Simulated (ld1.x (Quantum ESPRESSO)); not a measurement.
# A TM semilocal potential for iron, from input to tests

Do these settings give a usable potential? It is generated, then checked for transferability, scattering, ghosts and hardness.

Program: ld1.x (Quantum ESPRESSO) 7.5. Reference atom: PBEsol, scalar-relativistic, spherical and spin-unpolarised. All values are calculated.

1 further run of the same task is left out (it didn't finish).

## (1) The design

Typed settings, in words:

* element: iron (Fe, Z = 26)
* type: norm-conserving Troullier–Martins (semilocal form)
* frozen core: [Ar]
* valence charge: 8
* reference configuration: 3d6 4s0 4p0 (charge +2)
* partial waves: 4s (bound, empty): rc 2.30 bohr; 4p (bound, empty): rc 3.56 bohr; 3d (bound): rc 1.45 bohr
* local potential: the d channel
* core correction: not asked for

## (2) Generating the potential

Contents of Fe.in:

```
 &input
   title='Fe', zed=26., rel=1, dft='PBESOL', iswitch=3,
   config='[Ar] 3d6 4s0 4p0',
   nld=3, rlderiv=3.85, eminld=-4.0, emaxld=5.0, deld=0.02
 /
 &inputp
   pseudotype=1, tm=.true., lloc=2,
   nlcc=.false.,
   file_pseudopw='Fe.pp', file_wfcaegen='ae.wfc', file_wfcncgen='nc.wfc'
 /
3
4S  1  0   0.00   0.00  2.30  2.30  0.0
4P  2  1   0.00   0.00  3.56  3.56  0.0
3D  3  2   6.00   0.00  1.45  1.45  0.0
 &test
   configts(1)='3d6 4s0 4p0'
 /
```

Command:

```bash
$ ld1.x < Fe.in > Fe.out
```

Output in Fe.out (without the banner and most projector matrices):

```text
     Program LD1 v.7.5
     --------------------------- All-electron run ----------------------------

     Fe
     scalar relativistic calculation

     atomic number is 26.00
     dft =PBESOL   lsd =0 sic =0 latt =0  beta=0.20 tr2=1.0E-14
     Exchange-correlation= PBESOL
                           (   1   4  10   8   0   0   0)
     mesh =1191 r(mesh) = 101.18024 a.u. xmin = -7.00 dx = 0.01250
     1 Ry =  13.60569312 eV, c = 137.03599908

     n l     nl                  e(Ry)          e(Ha)          e(eV)
     1 0     1S 1( 2.00)      -515.2471      -257.6236     -7010.2940
     2 0     2S 1( 2.00)       -61.5152       -30.7576      -836.9567
     2 1     2P 1( 6.00)       -52.6361       -26.3181      -716.1510
     3 0     3S 1( 2.00)        -8.2445        -4.1222      -112.1715
     3 1     3P 1( 6.00)        -5.7586        -2.8793       -78.3495
     3 2     3D 1( 6.00)        -1.8878        -0.9439       -25.6843
     4 0     4S 1( 0.00)        -1.4695        -0.7347       -19.9931
     4 1     4P 1( 0.00)        -1.0347        -0.5173       -14.0773

     final scf error:  5.2E-16 reached in  22 iterations

     Etot =   -2540.699320 Ry,   -1270.349660 Ha,  -34567.975261 eV

     Ekin =    2570.857984 Ry,    1285.428992 Ha,   34978.304800 eV
     Encl =   -6046.020888 Ry,   -3023.010444 Ha,  -82260.304813 eV
     Eh   =    1042.376115 Ry,     521.188057 Ha,   14182.249538 eV
     Exc  =    -107.912531 Ry,     -53.956266 Ha,   -1468.224785 eV

     normalization and overlap integrals

     s(1S/1S) =  1.000000  <r> =   0.0585  <r2> =    0.0046  r(max) =   0.0385
     s(2S/2S) =  1.000000  <r> =   0.2671  <r2> =    0.0843  r(max) =   0.2213
     s(2P/2P) =  1.000000  <r> =   0.2356  <r2> =    0.0682  r(max) =   0.1790
     s(3S/3S) =  1.000000  <r> =   0.8121  <r2> =    0.7616  r(max) =   0.6990
     s(3P/3P) =  1.000000  <r> =   0.8586  <r2> =    0.8694  r(max) =   0.7167
     s(3D/3D) =  1.000000  <r> =   1.0790  <r2> =    1.5099  r(max) =   0.7078
     s(4S/4S) =  1.000000  <r> =   2.4998  <r2> =    7.0932  r(max) =   2.1531
     s(4P/4P) =  1.000000  <r> =   2.9972  <r2> =   10.2369  r(max) =   2.5971

     ------------------------ End of All-electron run ------------------------

     --------------------- Generating NC pseudopotential ---------------------

      Generating local pot.: lloc=2, matching radius rcloc =   1.4500

      Wfc   4S  rcut= 2.321  Using Troullier-Martins method

      Wfc   4P  rcut= 3.550  Using Troullier-Martins method

     ------------------- End of pseudopotential generation -------------------

     [... the all-electron block is printed once more ...]


     Computing logarithmic derivative in   3.85038
     Computing logarithmic derivative in   3.85038
     Computing the partial wave expansion
     R is outside the sphere for l=    0 j= 0.00
     R is outside the sphere for l=    1 j= 0.00
       no projector for channel:   2

     ---------------------- Testing the pseudopotential ----------------------

     Fe
     scalar relativistic calculation

     atomic number is 26.00   valence charge is  8.00
     dft =PBESOL   lsd =0 sic =0 latt =0  beta=0.20 tr2=1.0E-14
     mesh =1191 r(mesh) = 101.18024 xmin = -7.00 dx = 0.01250

     n l     nl             e AE (Ry)        e PS (Ry)    De AE-PS (Ry)
     3 2     3D   1( 6.00)       -1.88776       -1.88776        0.00001
     1 0     4S   1( 0.00)       -1.46946       -1.46947        0.00000
     2 1     4P   1( 0.00)       -1.03466       -1.03466        0.00000

     eps = 1.7E-16  iter = 12

     Etot =   -2540.699320 Ry,   -1270.349660 Ha,  -34567.975261 eV
     Etotps =   -39.324588 Ry,     -19.662294 Ha,    -535.038271 eV

     Ekin =      70.484680 Ry,      35.242340 Ha,     958.992921 eV
     Encl =    -132.815782 Ry,     -66.407891 Ha,   -1807.050775 eV
     Ehrt =      30.148631 Ry,      15.074316 Ha,     410.193024 eV
     Ecxc =      -7.142116 Ry,      -3.571058 Ha,     -97.173442 eV

     ---------------------- End of pseudopotential test ----------------------
```

Wall time 2 s (1 thread, shared host). This counts the later configuration tests of the new file too.

Partial waves on a coarse radial grid (AE all-electron, PS pseudo):

| r (bohr) | 4p AE | 4p PS |
| --- | --- | --- |
| 0.178 | 0.1526 | 0.0071 |
| 0.356 | -0.1023 | 0.0280 |
| 0.534 | -0.2714 | 0.0620 |
| 0.712 | -0.2665 | 0.1076 |
| 0.890 | -0.1586 | 0.1629 |
| 1.068 | -0.0115 | 0.2255 |
| 1.246 | 0.1388 | 0.2927 |
| 1.424 | 0.2751 | 0.3613 |
| 1.602 | 0.3898 | 0.4280 |
| 1.780 | 0.4810 | 0.4895 |
| 1.958 | 0.5492 | 0.5427 |
| 2.136 | 0.5964 | 0.5849 |
| 2.314 | 0.6251 | 0.6145 |
| 2.492 | 0.6382 | 0.6308 |
| 2.670 | 0.6383 | 0.6343 |
| 2.848 | 0.6280 | 0.6263 |
| 3.026 | 0.6094 | 0.6089 |
| 3.204 | 0.5845 | 0.5845 |
| 3.382 | 0.5550 | 0.5550 |
| 3.560 | 0.5224 | 0.5224 |
| 3.738 | 0.4878 | 0.4878 |
| 3.916 | 0.4524 | 0.4524 |
| 4.094 | 0.4169 | 0.4169 |
| 4.272 | 0.3820 | 0.3820 |
| 4.450 | 0.3484 | 0.3484 |
| 4.628 | 0.3162 | 0.3162 |

## (3) Testing the new file in other configurations

Contents of Fe.test.in:

```
 &input
   title='Fe', zed=26., rel=1, dft='PBESOL', iswitch=2,
   config='[Ar] 3d6 4s0 4p0'
 /
 &test
   file_pseudo='Fe.pp', nconf=8,
   configts(1)='3d6 4s0 4p0',
   configts(2)='3d6 4s2 4p0',
   configts(3)='3d6 4s1 4p0',
   configts(4)='3d5 4s0 4p0',
   configts(5)='3d6.5 4s1.5 4p0',
   configts(6)='3d7 4s0 4p0',
   configts(7)='3d6 4s0 4p2',
   configts(8)='3d6 4s0 4p1'
 /
```

Command:

```bash
$ ld1.x < Fe.test.in > Fe.test.out
```

Fe.test.out, the pseudopotential blocks, each with the warnings that came before it:

```text
     ---------------------- Testing the pseudopotential ----------------------

     Fe
     scalar relativistic calculation

     atomic number is 26.00   valence charge is  8.00
     dft =PBESOL   lsd =0 sic =0 latt =0  beta=0.20 tr2=1.0E-14
     mesh =1191 r(mesh) = 101.18024 xmin = -7.00 dx = 0.01250

     n l     nl             e AE (Ry)        e PS (Ry)    De AE-PS (Ry)
     3 2     3D   1( 6.00)       -1.88776       -1.88776        0.00001
     1 0     4S   1( 0.00)       -1.46946       -1.46947        0.00000
     2 1     4P   1( 0.00)       -1.03466       -1.03466        0.00000

     eps = 1.7E-16  iter = 12

     Etot =   -2540.699320 Ry,   -1270.349660 Ha,  -34567.975261 eV
     Etotps =   -39.324588 Ry,     -19.662294 Ha,    -535.038271 eV

     Ekin =      70.484680 Ry,      35.242340 Ha,     958.992921 eV
     Encl =    -132.815782 Ry,     -66.407891 Ha,   -1807.050775 eV
     Ehrt =      30.148631 Ry,      15.074316 Ha,     410.193024 eV
     Ecxc =      -7.142116 Ry,      -3.571058 Ha,     -97.173442 eV

     ---------------------- End of pseudopotential test ----------------------

     Warning: convergence not achieved
     ---------------------- Testing the pseudopotential ----------------------

     Fe
     [...]
     n l     nl             e AE (Ry)        e PS (Ry)    De AE-PS (Ry)
     3 2     3D   1( 6.00)       -0.55338       -0.56367        0.01029  !
     1 0     4S   1( 2.00)       -0.39031       -0.39446        0.00415
     2 1     4P   1( 0.00)       -0.09549       -0.09669        0.00120

     eps = 2.4E-12  iter =201

     Etot =   -2542.526533 Ry,   -1271.263267 Ha,  -34592.835771 eV
     Etotps =   -41.161989 Ry,     -20.580995 Ha,    -560.037394 eV
     dEtot_ae =      -1.827214 Ry
     dEtot_ps =      -1.837402 Ry,   Delta E=       0.010188 Ry

     [...]
     ---------------------- End of pseudopotential test ----------------------

     Warning: convergence not achieved
     ---------------------- Testing the pseudopotential ----------------------

     Fe
     [...]
     n l     nl             e AE (Ry)        e PS (Ry)    De AE-PS (Ry)
     3 2     3D   1( 6.00)       -1.17477       -1.18330        0.00853  !
     1 0     4S   1( 1.00)       -0.90596       -0.91226        0.00630  !
     2 1     4P   1( 0.00)       -0.53612       -0.53946        0.00334

     eps = 4.0E-12  iter =201

     Etot =   -2541.883795 Ry,   -1270.941898 Ha,  -34584.090871 eV
     Etotps =   -40.513771 Ry,     -20.256886 Ha,    -551.217940 eV
     dEtot_ae =      -1.184475 Ry
     dEtot_ps =      -1.189184 Ry,   Delta E=       0.004708 Ry

     [...]
     ---------------------- End of pseudopotential test ----------------------

     ---------------------- Testing the pseudopotential ----------------------

     Fe
     [...]
     n l     nl             e AE (Ry)        e PS (Ry)    De AE-PS (Ry)
     3 2     3D   1( 5.00)       -3.17346       -3.20255        0.02909  !
     1 0     4S   1( 0.00)       -2.27969       -2.26542       -0.01427  !
     2 1     4P   1( 0.00)       -1.75335       -1.74544       -0.00791  !

     eps = 9.1E-15  iter = 10

     Etot =   -2538.186606 Ry,   -1269.093303 Ha,  -34533.788044 eV
     Etotps =   -36.799301 Ry,     -18.399651 Ha,    -500.680001 eV
     dEtot_ae =       2.512714 Ry
     dEtot_ps =       2.525286 Ry,   Delta E=      -0.012572 Ry

     [...]
     ---------------------- End of pseudopotential test ----------------------

     Warning: convergence not achieved
     ---------------------- Testing the pseudopotential ----------------------

     Fe
     [...]
     n l     nl             e AE (Ry)        e PS (Ry)    De AE-PS (Ry)
     3 2     3D   1( 6.50)       -0.40466       -0.40676        0.00210
     1 0     4S   1( 1.50)       -0.34942       -0.35529        0.00587  !
     2 1     4P   1( 0.00)       -0.07665       -0.07861        0.00196

     eps = 3.8E-13  iter =201

     Etot =   -2542.580272 Ry,   -1271.290136 Ha,  -34593.566918 eV
     Etotps =   -41.216072 Ry,     -20.608036 Ha,    -560.773221 eV
     dEtot_ae =      -1.880952 Ry
     dEtot_ps =      -1.891484 Ry,   Delta E=       0.010532 Ry

     [...]
     ---------------------- End of pseudopotential test ----------------------

     ---------------------- Testing the pseudopotential ----------------------

     Fe
     [...]
     n l     nl             e AE (Ry)        e PS (Ry)    De AE-PS (Ry)
     3 2     3D   1( 7.00)       -0.84291       -0.83910       -0.00381
     1 0     4S   1( 0.00)       -0.78389       -0.79613        0.01224  !
     2 1     4P   1( 0.00)       -0.44991       -0.45786        0.00795  !

     eps = 6.6E-16  iter = 12

     Etot =   -2542.041982 Ry,   -1271.020991 Ha,  -34586.243109 eV
     Etotps =   -40.663513 Ry,     -20.331757 Ha,    -553.255281 eV
     dEtot_ae =      -1.342662 Ry
     dEtot_ps =      -1.338926 Ry,   Delta E=      -0.003737 Ry

     [...]
     ---------------------- End of pseudopotential test ----------------------

     ---------------------- Testing the pseudopotential ----------------------

     Fe
     [...]
     n l     nl             e AE (Ry)        e PS (Ry)    De AE-PS (Ry)
     3 2     3D   1( 6.00)       -0.78319       -0.79059        0.00740  !
     1 0     4S   1( 0.00)       -0.53062       -0.53413        0.00351
     2 1     4P   1( 2.00)       -0.20327       -0.20512        0.00185

     eps = 4.1E-15  iter = 18

     Etot =   -2541.902569 Ry,   -1270.951284 Ha,  -34584.346299 eV
     Etotps =   -40.532973 Ry,     -20.266487 Ha,    -551.479192 eV
     dEtot_ae =      -1.203249 Ry
     dEtot_ps =      -1.208385 Ry,   Delta E=       0.005136 Ry

     [...]
     ---------------------- End of pseudopotential test ----------------------

     ---------------------- Testing the pseudopotential ----------------------

     Fe
     [...]
     n l     nl             e AE (Ry)        e PS (Ry)    De AE-PS (Ry)
     3 2     3D   1( 6.00)       -1.27821       -1.28451        0.00630  !
     1 0     4S   1( 0.00)       -0.96948       -0.97416        0.00467
     2 1     4P   1( 1.00)       -0.59325       -0.59649        0.00325

     eps = 4.9E-15  iter = 17

     Etot =   -2541.510683 Ry,   -1270.755342 Ha,  -34579.014423 eV
     Etotps =   -40.138387 Ry,     -20.069193 Ha,    -546.110572 eV
     dEtot_ae =      -0.811363 Ry
     dEtot_ps =      -0.813799 Ry,   Delta E=       0.002436 Ry

     [...]
     ---------------------- End of pseudopotential test ----------------------
```

Excitation and ionisation energies from 3d6 4s0 4p0, with the error of the potential. A star marks tests that logged a warning.

| valence configuration | charge | ΔE all-electron (eV) | error AE − PS (meV) |
| --- | --- | --- | --- |
| 3d6 4s2 4p0 * | 0 | -24.861 | +139 |
| 3d6 4s1 4p0 * | +1 | -16.116 | +64 |
| 3d5 4s0 4p0 | +3 | 34.187 | -171 |
| 3d6.5 4s1.5 4p0 * | 0 | -25.592 | +143 |
| 3d7 4s0 4p0 | +1 | -18.268 | -51 |
| 3d6 4s0 4p2 | 0 | -16.371 | +70 |
| 3d6 4s0 4p1 | +1 | -11.039 | +33 |

## (4) Logarithmic derivatives

Taken from the files of the generation run. The phase is arctan(r·u′/u) with u = r·R, unwrapped, with energies in Ry. A pole is an energy at which the radial function vanishes at the test radius. The pseudo phase is shifted by a multiple of π to meet the all-electron one at the reference energy. Levels narrower than the energy grid can be missing from the poles. The last column is the largest difference on the grid between −1 and +1 Ry.

```tsv
channel	radius (bohr)	reference (Ry)	poles AE	poles PS	window around the reference with phases within 0.05 rad (Ry)	largest difference near zero (rad)
s	3.85	-1.47	-1.25, 1.98	-1.25, 1.75	below -0.1	0.161
p	3.85	-1.03	-0.63, 2.64	-0.63, 2.15	below 0.2	0.730
d	3.85	-1.89	-1.88, 0.48, 3.80	-1.88, 0.53, 4.08	below -0.5	0.057
```

Phases (rad) along the scan:

| E (Ry) | p AE | p PS | s AE | s PS |
| --- | --- | --- | --- | --- |
| -4.00 | 1.418 | 1.417 | 1.413 | 1.413 |
| -3.52 | 1.403 | 1.402 | 1.396 | 1.395 |
| -3.04 | 1.382 | 1.381 | 1.371 | 1.371 |
| -2.56 | 1.350 | 1.349 | 1.328 | 1.328 |
| -2.08 | 1.292 | 1.291 | 1.225 | 1.225 |
| -1.60 | 1.133 | 1.131 | -0.166 | -0.167 |
| -1.12 | -0.564 | -0.565 | -1.645 | -1.646 |
| -0.64 | -1.565 | -1.568 | -1.820 | -1.824 |
| -0.16 | -1.740 | -1.755 | -2.122 | -2.152 |
| 0.32 | -1.964 | -2.057 | -3.646 | -3.808 |
| 0.80 | -3.128 | -3.858 | -4.441 | -4.483 |
| 1.28 | -4.375 | -4.513 | -4.609 | -4.636 |
| 1.76 | -4.583 | -4.652 | -4.687 | -4.714 |
| 2.24 | -4.667 | -4.725 | -4.740 | -4.777 |
| 2.72 | -4.721 | -4.789 | -4.791 | -4.862 |
| 3.20 | -4.767 | -4.880 | -4.859 | -5.095 |
| 3.68 | -4.822 | -5.148 | -4.998 | -7.075 |
| 4.16 | -4.914 | -7.116 | -5.710 | -7.666 |
| 4.64 | -5.212 | -7.651 | -7.418 | -7.776 |

## (5) Cutoff and ghost test in a Bessel basis

A separate test, outside the generator: the pseudo-atom's Hamiltonian at the reference potential is diagonalised in spherical Bessel functions j_l(qr) that vanish at 20 bohr, with q² up to the cutoff.

All-electron valence levels (Ry): 4s -1.4695, 4p -1.0347, 3d -1.8878. The lowest levels of each channel (Ry) by cutoff; the last column sums, over occupied levels, occupation times the distance from the level at 400 Ry. A positive value at high cutoff is not a bound level.

| cutoff (Ry) | s #1 | p #1 | d #1 | Σ f·Δε (mRy) |
| --- | --- | --- | --- | --- |
| 8 | -1.4634 | -1.0345 | -0.6794 | 7250.6 |
| 15 | -1.4659 | -1.0347 | -0.7325 | 6931.9 |
| 30 | -1.4693 | -1.0347 | -0.8973 | 5942.6 |
| 45 | -1.4694 | -1.0347 | -1.2797 | 3648.6 |
| 70 | -1.4695 | -1.0347 | -1.7842 | 621.7 |
| 100 | -1.4695 | -1.0347 | -1.8826 | 31.0 |
| 110 | -1.4695 | -1.0347 | -1.8863 | 9.1 |
| 160 | -1.4695 | -1.0347 | -1.8876 | 1.2 |
| 180 | -1.4695 | -1.0347 | -1.8876 | 0.8 |
| 230 | -1.4695 | -1.0347 | -1.8878 | 0.1 |
| 400 | -1.4695 | -1.0347 | -1.8878 | 0.0 |

The sum stays within 10 mRy from 110 Ry and within 1 mRy from 180 Ry. The sum leaves out empty levels, which can need more. Ghost test: no level below the all-electron spectrum of its channel (s, p, d tested).

## (6) Results

| quantity | value |
| --- | --- |
| cutoffs for 10 and 1 mRy, occupied levels | 110 Ry and 180 Ry |
| bound ghosts | none found |
| largest test error (AE − PS) | -171 meV, for 3d5 4s0 4p0 |
| largest phase difference near zero energy, channels read | 0.730 rad |

What this shows: The worst unpolarised test, 3d5 4s0 4p0, is off by 171 meV on 34.2 eV; by total energies transferability rates as poor. The potential is hard: the looser tolerance needs 110 Ry. The Bessel-basis test finds no level below the valence levels. Near zero energy the largest phase difference among the channels read is 0.73 rad, in the p channel.
